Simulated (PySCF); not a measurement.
# FeI3: ligand-field states, spin distribution

What do calculations give for the ligand-field states, spin distribution of FeI3?

Programs: PySCF 2.14.0, with routines of our own; each step states its level. All values are computed. Atoms count from 0.

## (1) The system as given

4 atoms, charge 0, states of the metal's open shell are computed; geometry from: model start, shaken.

## (2) Optimising the geometry at PBE0-D3(BJ)/def2-TZVP

Job settings and geometry (Å):

```
{"job": {"xc": "PBE0", "basis": "def2-TZVP", "d3": "d3bj", "grid": 1, "maxiter": 45, "kind": "geom"}, "charge": 0, "metal": "Fe", "open_shell": "d5"}
Fe     0.000020     0.004480    -0.004110
I      2.511640    -0.006820    -0.014870
I     -1.261600     2.206820    -0.007380
I     -1.271810    -2.179370     0.005350
```

The run is started by

```console
$ OMP_NUM_THREADS=1 python lf_run.py task.json out
```

One launch serves the whole session: the jobs run in the order shown.

The program printed:

```text
step   0  E = -2156.80750358  max force = 0.011321
step   1  E = -2156.80924508  max force = 0.002523
step   2  E = -2156.80935143  max force = 0.000286
step   3  E = -2156.80935001  max force = 0.000053
optimisation converged
```

It took 2.4 min on 1 thread of Arm Neoverse V2, shared host; peak memory 0.88 GiB.

Along the way:

| step | energy from step 0 (eV) | largest force component (eV/Å) |
| --- | --- | --- |
| 0 | 0.0000 | 0.5821 |
| 1 | -0.0474 | 0.1297 |
| 2 | -0.0503 | 0.0147 |
| 3 | -0.0502 | 0.0027 |

Distances of close pairs at the start and the end, largest changes first:

| bond | before (Å) | after (Å) | change (Å) |
| --- | --- | --- | --- |
| Fe0–I2 | 2.538 | 2.469 | -0.069 |
| Fe0–I3 | 2.527 | 2.469 | -0.058 |
| Fe0–I1 | 2.512 | 2.470 | -0.042 |

The final coordinates are the input of the step that follows.

| at the end point | value |
| --- | --- |
| point group (found at 0.08 Å tolerance) | D3h |
| rotational constants (GHz, main isotopes) | 0.436, 0.435, 0.218 |
| dipole moment (D) | 0.01 |
| ⟨S²⟩ | 8.774 |

## (3) Ligand-field states: state-averaged CASSCF

Job settings and geometry (Å):

```
{"job": {"kind": "lf", "basis": {"metal": "x2c-TZVPall", "ligand": "x2c-SVPall"}, "nevpt": true}, "charge": 0, "metal": "Fe", "open_shell": "d5"}
Fe     0.000000     0.000000     0.000000
I      2.469179     0.000012    -0.000000
I     -1.234600     2.138366    -0.000000
I     -1.234579    -2.138378     0.000000
```

Level: state-averaged CASSCF of the metal d shell, SC-NEVPT2 on the averaged canonical orbitals, state-interaction spin-orbit coupling.

The program printed:

```text
basis functions 156, electrons 185, active (5e, 5o)
stage 1: DIIS on the effective Fock matrix, level shift 0.30
cycle   1  E = -22598.9198668050  dE = -2.260e+04  max|g| = 3.497e+00
cycle   2  E = -22602.5604544819  dE = -3.641e+00  max|g| = 2.674e+00
cycle   3  E = -22600.8334064704  dE =  1.727e+00  max|g| = 3.021e+00
cycle   4  E = -22606.0737072208  dE = -5.240e+00  max|g| = 1.108e+00
cycle   5  E = -22606.2042333800  dE = -1.305e-01  max|g| = 9.503e-01
cycle   6  E = -22606.8358423095  dE = -6.316e-01  max|g| = 4.840e-01
cycle   7  E = -22607.2757522805  dE = -4.399e-01  max|g| = 9.553e-02
cycle   8  E = -22607.3408245498  dE = -6.507e-02  max|g| = 1.674e-01
cycle   9  E = -22607.2672473308  dE =  7.358e-02  max|g| = 2.549e-01
cycle  10  E = -22606.6603395146  dE =  6.069e-01  max|g| = 8.337e-01
cycle  11  E = -22605.3174948088  dE =  1.343e+00  max|g| = 1.375e+00
cycle  12  E = -22604.2035864397  dE =  1.114e+00  max|g| = 1.910e+00
cycle  13  E = -22603.8071692307  dE =  3.964e-01  max|g| = 1.720e+00
cycle  14  E = -22603.7726996023  dE =  3.447e-02  max|g| = 1.733e+00
cycle  15  E = -22603.8545187010  dE = -8.182e-02  max|g| = 1.705e+00
stage 2: quasi-Newton rotations from the point of smallest gradient
cycle  17  E = -22607.3469291619  dE = -7.118e-02  max|g| = 6.943e-02
cycle  18  E = -22607.4108386038  dE = -6.391e-02  max|g| = 1.569e-01
cycle  20  E = -22607.4599120278  dE = -4.907e-02  max|g| = 1.469e-01
cycle  22  E = -22607.4725792037  dE = -1.267e-02  max|g| = 7.651e-02
cycle  23  E = -22607.4810112731  dE = -8.432e-03  max|g| = 2.955e-02
cycle  24  E = -22607.4823402470  dE = -1.329e-03  max|g| = 8.626e-03
cycle  25  E = -22607.4824798425  dE = -1.396e-04  max|g| = 5.265e-03
cycle  26  E = -22607.4825169623  dE = -3.712e-05  max|g| = 2.556e-03
cycle  27  E = -22607.4825225179  dE = -5.556e-06  max|g| = 1.341e-03
cycle  28  E = -22607.4825235523  dE = -1.034e-06  max|g| = 3.874e-04
cycle  29  E = -22607.4825237331  dE = -1.809e-07  max|g| = 2.341e-04
cycle  30  E = -22607.4825237782  dE = -4.503e-08  max|g| = 1.209e-04
cycle  31  E = -22607.4825237870  dE = -8.840e-09  max|g| = 4.173e-05
cycle  32  E = -22607.4825237893  dE = -2.266e-09  max|g| = 2.297e-05
cycle  33  E = -22607.4825237896  dE = -3.383e-10  max|g| = 5.997e-06
converged average energy = -22607.4825237896

 mult deg   label        CASSCF/cm-1   NEVPT2/cm-1
   6   1   6A1'                0.0           0.0
   4   2   4E'             27207.9       18682.6
   4   1   4A2''           26216.4       19075.2
   4   1   4A1''           26598.5       19377.4
   4   2   4E''            27750.3       20214.6
   4   2   4E'             27903.1       24463.8
   4   2   4E''            30891.5       25249.5
   4   1   4A2'            32517.5       27503.8
   4   1   4A1'            29915.8       27508.6
   4   2   4E'             34781.9       28459.8
   4   1   4A1'            35728.3       30721.2
   2   1   2A1''           43808.5       32781.6
   2   1   2A2''           43934.0       32937.9
   2   2   2E''            45051.5       33744.6
   2   2   2I              40176.6       34099.9
   2   1   2I              40220.9       34114.7
   2   2   2I              40219.9       34428.5
   2   1   2A2''           40255.4       34478.9
   2   1   2A2'            45806.9       34758.0
   2   1   2I              40177.8       34848.6
   2   2   2E'             40706.4       34875.4
   2   2   2E'             44838.5       35233.3
   2   2   2E'             45665.2       35288.6
   2   1   2A1'            46184.4       36467.1
   2   2   2E''            46945.0       36617.5
   2   2   2E'             47179.4       37417.1
   2   2   2E''            41577.3       37573.1
   4   2   4E''            40442.1       38047.9
   2   1   2A1'            49470.2       38691.3
   2   1   2A1''           47548.4       38710.8
   2   1   2A2''           47632.0       38724.2
   2   1   2A1'            42065.0       39039.0
   2   1   2A2'            42062.0       39042.9
   2   2   2E''            48462.2       41950.6
   4   1   4A2'            50173.9       42782.7
   2   1   2A2'            49164.8       42836.9
   2   2   2E''            52199.5       44687.4
   2   2   2E'             50324.5       44847.2
   2   1   2A1'            58222.2       45744.2
   4   1   4A2''           51939.4       47284.5
   4   1   4A1''           52158.3       47402.2
   4   2   4E''            52711.2       47883.8
   2   2   2E''            52820.2       48154.5
   2   2   2E'             54979.1       48479.7
   2   2   2E'             59360.9       52987.4
   2   1   2A2''           57189.6       53212.2
   2   1   2A1''           57577.0       53274.1
   2   2   2E'             58184.3       53905.4
   4   2   4E'             55418.0       54352.5
   2   2   2E''            60384.1       54561.2
   2   1   2A2'            61876.3       56916.1
   2   1   2A1''           61804.7       58643.5
   2   1   2A2''           61682.4       58694.9
   2   2   2E''            77033.7       62400.5
   2   2   2E'             72928.0       62435.9
   2   1   2A1'            76806.9       62730.9
   2   2   2E''            72759.9       64783.8
   2   2   2E''            88765.4       68193.8
   2   2   2E'             78381.1       68201.1
   2   1   2A2''           78951.8       68486.1

spin-orbit levels / cm-1
      0.00  x2  6A1' 1.00
      7.54  x2  6A1' 1.00
     11.31  x2  6A1' 1.00
  18624.30  x2  4E' 0.90 4A2'' 0.09
  18658.48  x2  4E' 0.94 4A2'' 0.04
  18664.03  x2  4E' 0.98
  18685.81  x2  4E' 0.99
  19019.66  x2  4A2'' 0.79 4A1'' 0.18
  19120.68  x2  4A2'' 0.87 4E' 0.09 4A1'' 0.03
  19406.03  x2  4A1'' 0.95 4A2'' 0.03
  19453.10  x2  4A1'' 0.82 4A2'' 0.16
  20118.68  x2  4E'' 1.00
  20205.04  x2  4E'' 0.99
  20270.30  x2  4E'' 0.99
  20315.93  x2  4E'' 0.99
  24440.96  x2  4E' 1.00
  24465.88  x2  4E' 1.00
  24468.97  x2  4E' 1.00
  24475.09  x2  4E' 1.00
  25095.19  x2  4E'' 1.00
  25190.12  x2  4E'' 0.99
  25287.61  x2  4E'' 0.99
  25390.26  x2  4E'' 0.99
  27365.50  x2  4A2' 0.52 4A1' 0.47
  27475.99  x2  4A2' 0.51 4A1' 0.48
  27561.31  x2  4A1' 0.52 4A2' 0.48
  27620.66  x2  4A1' 0.52 4A2' 0.47
  28454.70  x2  4E' 1.00
  28484.74  x2  4E' 0.99
  28495.06  x2  4E' 0.99
```

It took 24 s on 1 thread of Arm Neoverse V2, shared host; peak memory 0.52 GiB.

Key values:

| quantity | value |
| --- | --- |
| spin-orbit constant ζ | 260 cm⁻¹ |

Powder susceptibility:

| T (K) | χT (cm³ K/mol) | μ(eff) |
| --- | --- | --- |
| 2 | 3.587 | 5.36 |
| 5 | 4.038 | 5.68 |
| 10 | 4.273 | 5.84 |
| 20 | 4.356 | 5.90 |
| 30 | 4.372 | 5.91 |
| 50 | 4.380 | 5.92 |
| 75 | 4.383 | 5.92 |
| 100 | 4.384 | 5.92 |
| 150 | 4.385 | 5.92 |
| 200 | 4.385 | 5.92 |
| 250 | 4.385 | 5.92 |
| 300 | 4.385 | 5.92 |

The fields below are evaluated on a grid from the run's orbitals.

The spin density lies nearest to Fe0 90 %.

## (4) Spin distribution: unrestricted DFT, spin states

Job settings and geometry (Å):

```
{"job": {"kind": "spin", "xc": "BP86"}, "charge": 0, "metal": "Fe", "open_shell": "d5"}
Fe     0.000000     0.000000     0.000000
I      2.469179     0.000012    -0.000000
I     -1.234600     2.138366    -0.000000
I     -1.234579    -2.138378     0.000000
```

With the program's defaults for keys left out, this is: unrestricted DFT energies of the spin multiplicities at one geometry, beside CASSCF and NEVPT2 of the metal shell.

The program printed:

```text
multiplicity 6
final grid: 55392 points
cycle   1  E = -22615.8196774255  dE =  4.632e+00  |g| = 3.911e+00  |ddm| = 2.336e+00
cycle   2  E = -22546.6199807798  dE =  6.920e+01  |g| = 8.806e+00  |ddm| = 2.179e+01
cycle   3  E = -22618.9759547885  dE = -7.236e+01  |g| = 2.259e+00  |ddm| = 2.133e+01
cycle   4  E = -22620.3604308925  dE = -1.384e+00  |g| = 9.368e-01  |ddm| = 1.675e+00
cycle   5  E = -22618.3581996449  dE =  2.002e+00  |g| = 2.638e+00  |ddm| = 1.458e+00
cycle   6  E = -22618.4114069584  dE = -5.321e-02  |g| = 2.617e+00  |ddm| = 2.854e-02
cycle   7  E = -22620.3253949300  dE = -1.914e+00  |g| = 8.645e-01  |ddm| = 1.272e+00
cycle   8  E = -22620.5251460152  dE = -1.998e-01  |g| = 3.211e-01  |ddm| = 3.493e-01
cycle   9  E = -22620.5218178002  dE =  3.328e-03  |g| = 2.561e-01  |ddm| = 5.425e-01
cycle  10  E = -22620.5499740285  dE = -2.816e-02  |g| = 1.552e-01  |ddm| = 4.070e-01
cycle  11  E = -22620.5590665362  dE = -9.093e-03  |g| = 6.527e-03  |ddm| = 1.389e-01
cycle  12  E = -22620.5590894640  dE = -2.293e-05  |g| = 3.517e-03  |ddm| = 1.516e-02
cycle  13  E = -22620.5590893124  dE =  1.516e-07  |g| = 3.837e-03  |ddm| = 5.998e-03
cycle  14  E = -22620.5590936436  dE = -4.331e-06  |g| = 7.990e-04  |ddm| = 2.315e-03
cycle  15  E = -22620.5590938390  dE = -1.954e-07  |g| = 5.196e-04  |ddm| = 1.309e-03
converged SCF energy = -22620.5590938390
multiplicity 4
final grid: 55392 points
cycle   1  E = -22617.2507059940  dE =  3.134e+00  |g| = 3.300e+00  |ddm| = 2.250e+00
cycle   2  E = -22594.1576605666  dE =  2.309e+01  |g| = 7.634e+00  |ddm| = 1.698e+01
cycle   3  E = -22614.7959237880  dE = -2.064e+01  |g| = 3.870e+00  |ddm| = 1.522e+01
cycle   4  E = -22617.3981448883  dE = -2.602e+00  |g| = 3.361e+00  |ddm| = 4.279e+00
cycle   5  E = -22616.6414891395  dE =  7.567e-01  |g| = 3.582e+00  |ddm| = 2.274e+00
cycle   6  E = -22617.2098377753  dE = -5.683e-01  |g| = 3.421e+00  |ddm| = 1.526e+00
cycle   7  E = -22617.1082081736  dE =  1.016e-01  |g| = 3.449e+00  |ddm| = 1.634e+00
cycle   8  E = -22617.0996240078  dE =  8.584e-03  |g| = 3.463e+00  |ddm| = 6.560e-01
cycle   9  E = -22617.1446987717  dE = -4.507e-02  |g| = 3.447e+00  |ddm| = 1.422e+00
cycle  10  E = -22615.6871437345  dE =  1.458e+00  |g| = 3.831e+00  |ddm| = 1.554e+00
[... 20 cycles left out ...]
cycle  31  E = -22620.4228009934  dE = -1.560e-01  |g| = 5.625e-01  |ddm| = 1.313e+00
cycle  32  E = -22620.4697013957  dE = -4.690e-02  |g| = 4.465e-01  |ddm| = 1.113e+00
cycle  33  E = -22620.4881252533  dE = -1.842e-02  |g| = 3.803e-01  |ddm| = 6.435e-02
cycle  34  E = -22620.5224266996  dE = -3.430e-02  |g| = 1.251e-01  |ddm| = 5.829e-01
cycle  35  E = -22620.5316413056  dE = -9.215e-03  |g| = 8.721e-02  |ddm| = 5.816e-01
cycle  36  E = -22620.5376016164  dE = -5.960e-03  |g| = 1.734e-02  |ddm| = 2.702e-01
cycle  37  E = -22620.5378966424  dE = -2.950e-04  |g| = 1.342e-02  |ddm| = 7.487e-02
cycle  38  E = -22620.5380734714  dE = -1.768e-04  |g| = 7.257e-03  |ddm| = 4.124e-02
cycle  39  E = -22620.5380672076  dE =  6.264e-06  |g| = 7.474e-03  |ddm| = 1.565e-03
cycle  40  E = -22620.5380629946  dE =  4.213e-06  |g| = 6.814e-03  |ddm| = 2.968e-03
SCF not converged, last energy = -22620.5380629946
restart with level shift 0.25
final grid: 55392 points
cycle   1  E = -22620.3995803799  dE = -1.498e-02  |g| = 6.867e-01  |ddm| = 9.891e-01
cycle   2  E = -22619.3492044047  dE =  1.050e+00  |g| = 2.100e+00  |ddm| = 1.291e+00
cycle   3  E = -22620.2461156919  dE = -8.969e-01  |g| = 8.928e-01  |ddm| = 4.778e-01
cycle   4  E = -22620.5142215795  dE = -2.681e-01  |g| = 2.237e-01  |ddm| = 3.965e-01
cycle   5  E = -22620.5330489966  dE = -1.883e-02  |g| = 7.558e-02  |ddm| = 1.200e-01
cycle   6  E = -22620.5355942680  dE = -2.545e-03  |g| = 5.667e-02  |ddm| = 5.730e-02
cycle   7  E = -22620.5366383746  dE = -1.044e-03  |g| = 3.662e-02  |ddm| = 3.361e-02
cycle   8  E = -22620.5369893513  dE = -3.510e-04  |g| = 3.124e-02  |ddm| = 2.429e-02
cycle   9  E = -22620.5372171548  dE = -2.278e-04  |g| = 2.608e-02  |ddm| = 1.837e-02
cycle  10  E = -22620.5373259673  dE = -1.088e-04  |g| = 2.491e-02  |ddm| = 1.557e-02
...
cycle  51  E = -22620.5376831039  dE = -1.511e-06  |g| = 1.788e-03  |ddm| = 1.055e-03
cycle  52  E = -22620.5376862432  dE = -3.139e-06  |g| = 1.304e-03  |ddm| = 1.854e-03
cycle  53  E = -22620.5376882950  dE = -2.052e-06  |g| = 1.494e-03  |ddm| = 1.480e-03
cycle  54  E = -22620.5376920533  dE = -3.758e-06  |g| = 1.113e-03  |ddm| = 2.249e-03
cycle  55  E = -22620.5376953061  dE = -3.253e-06  |g| = 1.236e-03  |ddm| = 2.146e-03
cycle  56  E = -22620.5376989720  dE = -3.666e-06  |g| = 1.226e-03  |ddm| = 2.288e-03
cycle  57  E = -22620.5377026120  dE = -3.640e-06  |g| = 1.275e-03  |ddm| = 2.231e-03
cycle  58  E = -22620.5377048091  dE = -2.197e-06  |g| = 1.609e-03  |ddm| = 1.659e-03
cycle  59  E = -22620.5377035030  dE =  1.306e-06  |g| = 2.484e-03  |ddm| = 1.160e-03
cycle  60  E = -22620.5377029012  dE =  6.019e-07  |g| = 2.607e-03  |ddm| = 6.021e-04
SCF not converged, last energy = -22620.5377029012
```

It took 3 min on 1 thread of Arm Neoverse V2, shared host; peak memory 0.4 GiB.

Diagnosis: The job runs 3 SCFs, and not all converged: the worst ends at a gradient of 6.8e-03 after 40 cycles. Numbers from the part that failed are no properties of the molecule.

## (5) Spin distribution: unrestricted DFT, spin states

Job settings and geometry (Å):

```
{"job": {"kind": "spin", "xc": "TPSSh"}, "charge": 0, "metal": "Fe", "open_shell": "d5"}
Fe     0.000000     0.000000     0.000000
I      2.469179     0.000012    -0.000000
I     -1.234600     2.138366    -0.000000
I     -1.234579    -2.138378     0.000000
```

Level: unrestricted DFT energies of the spin multiplicities at one geometry, beside CASSCF and NEVPT2 of the metal shell.

The program printed:

```text
multiplicity 6
final grid: 55392 points
cycle   1  E = -22612.7553250360  dE =  2.987e+00  |g| = 3.258e+00  |ddm| = 1.939e+00
cycle   2  E = -22592.9313732829  dE =  1.982e+01  |g| = 6.655e+00  |ddm| = 1.507e+01
cycle   3  E = -22615.5814140806  dE = -2.265e+01  |g| = 9.032e-01  |ddm| = 1.476e+01
cycle   4  E = -22615.6123981102  dE = -3.098e-02  |g| = 6.310e-01  |ddm| = 7.411e-01
cycle   5  E = -22615.7921704473  dE = -1.798e-01  |g| = 2.221e-01  |ddm| = 7.206e-01
cycle   6  E = -22615.8113893348  dE = -1.922e-02  |g| = 8.283e-02  |ddm| = 1.556e-01
cycle   7  E = -22615.8122176406  dE = -8.283e-04  |g| = 5.720e-02  |ddm| = 6.284e-02
cycle   8  E = -22615.8134150267  dE = -1.197e-03  |g| = 1.067e-02  |ddm| = 5.912e-02
cycle   9  E = -22615.8134126960  dE =  2.331e-06  |g| = 1.797e-02  |ddm| = 2.904e-02
cycle  10  E = -22615.8135203170  dE = -1.076e-04  |g| = 6.690e-04  |ddm| = 1.060e-02
cycle  11  E = -22615.8135203805  dE = -6.355e-08  |g| = 6.364e-04  |ddm| = 6.625e-04
converged SCF energy = -22615.8135203805
multiplicity 4
final grid: 55392 points
cycle   1  E = -22614.7790868352  dE =  8.904e-01  |g| = 1.862e+00  |ddm| = 1.415e+00
cycle   2  E = -22599.3106102898  dE =  1.547e+01  |g| = 4.791e+00  |ddm| = 1.223e+01
cycle   3  E = -22613.1452105338  dE = -1.383e+01  |g| = 3.076e+00  |ddm| = 1.227e+01
cycle   4  E = -22613.5172533249  dE = -3.720e-01  |g| = 2.410e+00  |ddm| = 1.988e+00
cycle   5  E = -22615.5079909766  dE = -1.991e+00  |g| = 9.353e-01  |ddm| = 2.113e+00
cycle   6  E = -22615.0764436192  dE =  4.315e-01  |g| = 1.265e+00  |ddm| = 1.586e+00
cycle   7  E = -22615.4907747986  dE = -4.143e-01  |g| = 7.208e-01  |ddm| = 1.639e+00
cycle   8  E = -22615.7004616003  dE = -2.097e-01  |g| = 3.210e-01  |ddm| = 1.553e+00
cycle   9  E = -22615.7422569044  dE = -4.180e-02  |g| = 1.961e-01  |ddm| = 1.096e+00
cycle  10  E = -22615.7744216719  dE = -3.216e-02  |g| = 1.776e-01  |ddm| = 7.918e-01
cycle  11  E = -22615.7894601509  dE = -1.504e-02  |g| = 1.577e-02  |ddm| = 2.403e-01
cycle  12  E = -22615.7896539396  dE = -1.938e-04  |g| = 5.496e-03  |ddm| = 3.854e-02
cycle  13  E = -22615.7896797591  dE = -2.582e-05  |g| = 3.076e-03  |ddm| = 1.319e-02
cycle  14  E = -22615.7896906721  dE = -1.091e-05  |g| = 2.452e-03  |ddm| = 9.381e-03
cycle  15  E = -22615.7896947294  dE = -4.057e-06  |g| = 5.555e-04  |ddm| = 4.231e-03
cycle  16  E = -22615.7896956772  dE = -9.478e-07  |g| = 2.855e-04  |ddm| = 3.490e-03
converged SCF energy = -22615.7896956772
```

It took 44 s on 1 thread of Arm Neoverse V2, shared host; peak memory 0.58 GiB.

Warnings kept with the result: spin contamination in a lower multiplicity.

## (6) Spin distribution: unrestricted DFT, spin states

Job settings and geometry (Å):

```
{"job": {"kind": "spin", "xc": "B3LYP"}, "charge": 0, "metal": "Fe", "open_shell": "d5"}
Fe     0.000000     0.000000     0.000000
I      2.469179     0.000012    -0.000000
I     -1.234600     2.138366    -0.000000
I     -1.234579    -2.138378     0.000000
```

Level: unrestricted DFT energies of the spin multiplicities at one geometry, beside CASSCF and NEVPT2 of the metal shell.

The program printed:

```text
multiplicity 6
final grid: 55392 points
cycle   1  E = -22613.4062183403  dE =  2.152e+00  |g| = 2.794e+00  |ddm| = 1.846e+00
cycle   2  E = -22595.6923692357  dE =  1.771e+01  |g| = 5.739e+00  |ddm| = 1.360e+01
cycle   3  E = -22613.2834826325  dE = -1.759e+01  |g| = 2.788e+00  |ddm| = 1.352e+01
cycle   4  E = -22613.7196014276  dE = -4.361e-01  |g| = 2.510e+00  |ddm| = 2.181e-01
cycle   5  E = -22614.3266111917  dE = -6.070e-01  |g| = 1.360e+00  |ddm| = 2.111e+00
cycle   6  E = -22615.3370168615  dE = -1.010e+00  |g| = 5.302e-01  |ddm| = 2.770e+00
cycle   7  E = -22615.2811905787  dE =  5.583e-02  |g| = 9.500e-01  |ddm| = 1.577e+00
cycle   8  E = -22615.4907337094  dE = -2.095e-01  |g| = 6.070e-01  |ddm| = 2.947e-01
cycle   9  E = -22615.6247851128  dE = -1.341e-01  |g| = 9.773e-02  |ddm| = 4.820e-01
cycle  10  E = -22615.6254673465  dE = -6.822e-04  |g| = 7.656e-02  |ddm| = 6.061e-02
cycle  11  E = -22615.6277045976  dE = -2.237e-03  |g| = 8.061e-03  |ddm| = 5.499e-02
cycle  12  E = -22615.6277763871  dE = -7.179e-05  |g| = 6.367e-03  |ddm| = 1.999e-02
cycle  13  E = -22615.6278165942  dE = -4.021e-05  |g| = 1.837e-03  |ddm| = 1.311e-02
cycle  14  E = -22615.6278281926  dE = -1.160e-05  |g| = 2.427e-03  |ddm| = 1.210e-02
cycle  15  E = -22615.6278310871  dE = -2.894e-06  |g| = 1.144e-03  |ddm| = 4.154e-03
cycle  16  E = -22615.6278319315  dE = -8.444e-07  |g| = 3.256e-04  |ddm| = 2.098e-03
converged SCF energy = -22615.6278319315
multiplicity 4
final grid: 55392 points
cycle   1  E = -22614.9795374922  dE =  5.030e-01  |g| = 1.457e+00  |ddm| = 1.332e+00
cycle   2  E = -22600.9178238395  dE =  1.406e+01  |g| = 4.502e+00  |ddm| = 1.102e+01
cycle   3  E = -22614.1637863957  dE = -1.325e+01  |g| = 2.304e+00  |ddm| = 1.105e+01
cycle   4  E = -22615.0145565977  dE = -8.508e-01  |g| = 1.168e+00  |ddm| = 1.718e+00
cycle   5  E = -22615.4285906792  dE = -4.140e-01  |g| = 6.543e-01  |ddm| = 1.773e+00
cycle   6  E = -22615.4570761945  dE = -2.849e-02  |g| = 4.649e-01  |ddm| = 1.527e+00
cycle   7  E = -22615.5877216989  dE = -1.306e-01  |g| = 1.513e-01  |ddm| = 9.923e-01
cycle   8  E = -22615.5958426922  dE = -8.121e-03  |g| = 9.275e-02  |ddm| = 3.796e-01
cycle   9  E = -22615.6019195579  dE = -6.077e-03  |g| = 5.630e-02  |ddm| = 1.791e-01
cycle  10  E = -22615.6028960884  dE = -9.765e-04  |g| = 4.441e-02  |ddm| = 1.004e-01
cycle  11  E = -22615.6041995764  dE = -1.303e-03  |g| = 6.403e-03  |ddm| = 9.610e-02
cycle  12  E = -22615.6042410978  dE = -4.152e-05  |g| = 3.685e-03  |ddm| = 2.686e-02
cycle  13  E = -22615.6042734950  dE = -3.240e-05  |g| = 2.316e-03  |ddm| = 2.613e-02
cycle  14  E = -22615.6042855164  dE = -1.202e-05  |g| = 9.944e-04  |ddm| = 1.833e-02
cycle  15  E = -22615.6042878155  dE = -2.299e-06  |g| = 3.688e-04  |ddm| = 7.991e-03
cycle  16  E = -22615.6042881782  dE = -3.626e-07  |g| = 1.908e-04  |ddm| = 2.035e-03
converged SCF energy = -22615.6042881782
```

It took 40 s on 1 thread of Arm Neoverse V2, shared host; peak memory 0.59 GiB.

Warnings kept with the result: spin contamination in a lower multiplicity.

[end of part 1 of 2]
